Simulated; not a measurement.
**C₂H₁₁BOSi: inputs that go wrong**

Aim: try 3 inputs for C₂H₁₁BOSi as typed, read how each ends, and find what has to change.

The runs use an electronic-structure code, Gaussian basis; the settings change from run to run.

## Step 1: The geometry

An earlier PBE0-D4 in a triple-zeta def2 set relaxation fixed the geometry.

SMILES `C[BH-](C)[OH+][SiH3]`, 16 atoms, charge 0, spin multiplicity 1.

Atoms are counted from 1 here; the program's logs count them from 0.

Bond lengths: C1–B2 1.589 Å, C1–H6 1.094 Å, C1–H7 1.097 Å, C1–H8 1.096 Å, B2–C3 1.595 Å, B2–O4 1.716 Å, B2–H9 1.229 Å, C3–H10 1.095 Å, C3–H11 1.096 Å, C3–H12 1.099 Å, O4–Si5 1.696 Å, O4–H13 0.962 Å, Si5–H14 1.477 Å, Si5–H15 1.473 Å, Si5–H16 1.488 Å. Angles: B2–C1–H6 113.3°, B2–C1–H7 112.7°, B2–C1–H8 109.5°, H6–C1–H7 107.7°, H6–C1–H8 106.7°, H7–C1–H8 106.5°, C1–B2–C3 118.2°, C1–B2–O4 105.7°, C1–B2–H9 114.3°, C3–B2–O4 104.6°, C3–B2–H9 113.9°, O4–B2–H9 96.7°, B2–C3–H10 109.5°, B2–C3–H11 114.1°, B2–C3–H12 112.6°, H10–C3–H11 106.3°, H10–C3–H12 105.9°, H11–C3–H12 107.9° and more.

As a file:

```
C     1.3306    1.4275    0.2031
B     0.5766    0.0312    0.1189
C     1.0178   -0.9966   -1.0185
O    -1.0571    0.4072   -0.2465
Si   -2.0468   -0.4274    0.8492
H     0.8794    2.1213    0.9189
H     1.3857    1.9369   -0.7666
H     2.3643    1.2665    0.5287
H     0.3629   -0.4941    1.2098
H     2.0401   -1.3385   -0.8264
H     0.3967   -1.8980   -1.0725
H     1.0364   -0.5389   -2.0170
H    -1.2550    0.3527   -1.1863
H    -1.7332   -1.8709    0.8737
H    -1.9001    0.2281    2.1602
H    -3.4213   -0.2295    0.3156
```

## Step 2: Try 1

in.yaml reads:

```yaml
crystal:
  periodic: [true, true, true]
  atoms:
    - {symbol: C, position_ang: [1.330555, 1.427531, 0.203103]}
    - {symbol: B, position_ang: [0.576552, 0.031151, 0.118914]}
    - {symbol: C, position_ang: [1.017789, -0.996568, -1.018486]}
    - {symbol: O, position_ang: [-1.057087, 0.407226, -0.246546]}
    - {symbol: Si, position_ang: [-2.046754, -0.427449, 0.849202]}
    - {symbol: H, position_ang: [0.879383, 2.121326, 0.918869]}
    - {symbol: H, position_ang: [1.385721, 1.936891, -0.766595]}
    - {symbol: H, position_ang: [2.364334, 1.266542, 0.528701]}
    - {symbol: H, position_ang: [0.362900, -0.494139, 1.209816]}
    - {symbol: H, position_ang: [2.040148, -1.338513, -0.826398]}
    - {symbol: H, position_ang: [0.396716, -1.897967, -1.072484]}
    - {symbol: H, position_ang: [1.036437, -0.538930, -2.017001]}
    - {symbol: H, position_ang: [-1.255006, 0.352655, -1.186267]}
    - {symbol: H, position_ang: [-1.733224, -1.870877, 0.873669]}
    - {symbol: H, position_ang: [-1.900051, 0.228097, 2.160219]}
    - {symbol: H, position_ang: [-3.421314, -0.229474, 0.315584]}
basis:
  gaussian: {orbitals: 6-31G}
magnetization: {spin_polarized: true, initial_magnetization: 2}
hamiltonian: {xc: {name: PBEsol}}
output: {forces: true}
```

On the command line:

```bash
> dft run in.yaml --threads 4 --pin off --events-out ev --progress --plain --max-ram 11315MiB
```

Log:

```text
Error: YAML parse error: error: line 2 column 3: crystal: missing field `lattice` (a structure is typed as `lattice` and `atoms`, a molecule's as `atoms` in Å alone, or read from a run's directory, `checkpoint`)
 --> <input>:2:3
  |
1 | crystal:
2 |   periodic: [true, true, true]
  |   ^ crystal: missing field `lattice` (a structure is typed as `lattice` and `atoms`, a molecule's as `atoms` in Å alone, or read from a run's directory, `checkpoint`)
3 |   atoms:
4 |     - {symbol: C, position_ang: [1.330555, 1.427531, 0.203103]}
  |
```

It took 0.05 s on 4 threads of Arm Neoverse V1, shared host.

What is wrong: The program refused the input. The molecule is marked periodic without a cell. It also asks for charge 0 and multiplicity 3, another species or state than the molecule above. Fix: set periodic to false, or give a lattice, and set charge and spin to those of the species named.

## Step 3: Try 2

in.yaml reads:

```yaml
crystal:
  periodic: [true, true, true]
  atoms:
    - {symbol: C, position_ang: [1.330555, 1.427531, 0.203103]}
    - {symbol: B, position_ang: [0.576552, 0.031151, 0.118914]}
    - {symbol: C, position_ang: [1.017789, -0.996568, -1.018486]}
    - {symbol: O, position_ang: [-1.057087, 0.407226, -0.246546]}
    - {symbol: Si, position_ang: [-2.046754, -0.427449, 0.849202]}
    - {symbol: H, position_ang: [0.879383, 2.121326, 0.918869]}
    - {symbol: H, position_ang: [1.385721, 1.936891, -0.766595]}
    - {symbol: H, position_ang: [2.364334, 1.266542, 0.528701]}
    - {symbol: H, position_ang: [0.362900, -0.494139, 1.209816]}
    - {symbol: H, position_ang: [2.040148, -1.338513, -0.826398]}
    - {symbol: H, position_ang: [0.396716, -1.897967, -1.072484]}
    - {symbol: H, position_ang: [1.036437, -0.538930, -2.017001]}
    - {symbol: H, position_ang: [-1.255006, 0.352655, -1.186267]}
    - {symbol: H, position_ang: [-1.733224, -1.870877, 0.873669]}
    - {symbol: H, position_ang: [-1.900051, 0.228097, 2.160219]}
    - {symbol: H, position_ang: [-3.421314, -0.229474, 0.315584]}
basis:
  gaussian: {orbitals: def2-TZVP}
hamiltonian: {xc: {name: revPBE}, dispersion: d3bj}
```

Same command.

Log:

```text
Error: YAML parse error: error: line 2 column 3: crystal: missing field `lattice` (a structure is typed as `lattice` and `atoms`, a molecule's as `atoms` in Å alone, or read from a run's directory, `checkpoint`)
 --> <input>:2:3
  |
1 | crystal:
2 |   periodic: [true, true, true]
  |   ^ crystal: missing field `lattice` (a structure is typed as `lattice` and `atoms`, a molecule's as `atoms` in Å alone, or read from a run's directory, `checkpoint`)
3 |   atoms:
4 |     - {symbol: C, position_ang: [1.330555, 1.427531, 0.203103]}
  |
```

Wall time 0.05 s (4 threads of Arm Neoverse V1, shared host).

What is wrong: The program refused the input. The molecule is marked periodic without a cell. To mend it, set periodic to false, or give a lattice.

## Step 4: Try 3

in.yaml reads:

```yaml
crystal:
  periodic: [false, false, false]
  atoms:
    - {symbol: C, position_ang: [1.359908, 1.552032, 0.302979]}
    - {symbol: B, position_ang: [0.566570, -0.010748, 0.122282]}
    - {symbol: C, position_ang: [1.036687, -1.023598, -1.076243]}
    - {symbol: O, position_ang: [-0.982401, 0.428686, -0.343313]}
    - {symbol: Si, position_ang: [-1.841844, -0.332641, 0.999541]}
    - {symbol: H, position_ang: [0.767670, 1.988550, 0.948073]}
    - {symbol: H, position_ang: [1.458068, 1.997650, -0.707616]}
    - {symbol: H, position_ang: [2.417271, 1.249745, 0.619427]}
    - {symbol: H, position_ang: [0.326010, -0.448660, 1.250293]}
    - {symbol: H, position_ang: [2.131515, -1.339195, -0.852692]}
    - {symbol: H, position_ang: [0.513916, -1.923563, -0.941580]}
    - {symbol: H, position_ang: [1.168674, -0.677624, -2.169878]}
    - {symbol: H, position_ang: [-1.290946, 0.274274, -1.158791]}
    - {symbol: H, position_ang: [-1.700818, -1.844698, 0.951234]}
    - {symbol: H, position_ang: [-1.834929, 0.333965, 2.260011]}
    - {symbol: H, position_ang: [-3.273189, -0.258996, 0.291884]}
basis:
  gaussian: {orbitals: def2-TZVP, fitting: {mean_field: cc-pVTZ-jkfit}}
hamiltonian: {xc: {name: M06-2X}, dispersion: d3bj}
```

The command is unchanged.

Log:

```text
Error: YAML parse error: error: line 22 column 19: hamiltonian.xc: no functional is named "M06-2X"; the names, which are not case-sensitive, are SVWN5, SPW92, PBE, PBE0, PBEsol, revPBE, revPBE0, RPBE, rPW86-PBE, HSE06, wPBEh, LC-wPBE, HISS, HF, BLYP, B3LYP, B3LYP5, BHLYP, CAM-B3LYP, r2SCAN, r2SCANh, r2SCAN0, r2SCAN50, B97, wB97, wB97X, wB97X-V, B97M-V, wB97M-V, B2PLYP, B2GP-PLYP, PBE0-DH, PBE-QIDH
  --> <input>:22:19
   |
20 | basis:
21 |   gaussian: {orbitals: def2-TZVP, fitting: {mean_field: cc-pVTZ-jkfit}}
22 | hamiltonian: {xc: {name: M06-2X}, dispersion: d3bj}
   |                   ^ hamiltonian.xc: no functional is named "M06-2X"; the names, which are not case-sensitive, are SVWN5, SPW92, PBE, PBE0, PBEsol, revPBE, revPBE0, RPBE, rPW86-PBE, HSE06, wPBEh, LC-wPBE, HISS, HF, BLYP, B3LYP, B3LYP5, BHLYP, CAM-B3LYP, r2SCAN, r2SCANh, r2SCAN0, r2SCAN50, B97, wB97, wB97X, wB97X-V, B97M-V, wB97M-V, B2PLYP, B2GP-PLYP, PBE0-DH, PBE-QIDH
```

It took 0.05 s on 4 threads of Arm Neoverse V1, shared host.

What is wrong: The program refused the input. The method's name isn't one that the program takes here. Its coordinates are also moved off the relaxed structure (shortest distance 0.89 Å, against 0.96 Å), and have to be restored too. Cure: name a functional that the program knows.

## Step 5: Summary

```
try             level    ended                                                    cause    time
  1      PBEsol/6-31G  refused           the molecule is marked periodic without a cell  0.05 s
  2  revPBE/def2-TZVP  refused           the molecule is marked periodic without a cell  0.05 s
  3  M06-2X/def2-TZVP  refused  the method's name isn't one that the program takes here  0.05 s
```

3 refused. A refusal costs next to no computing time.
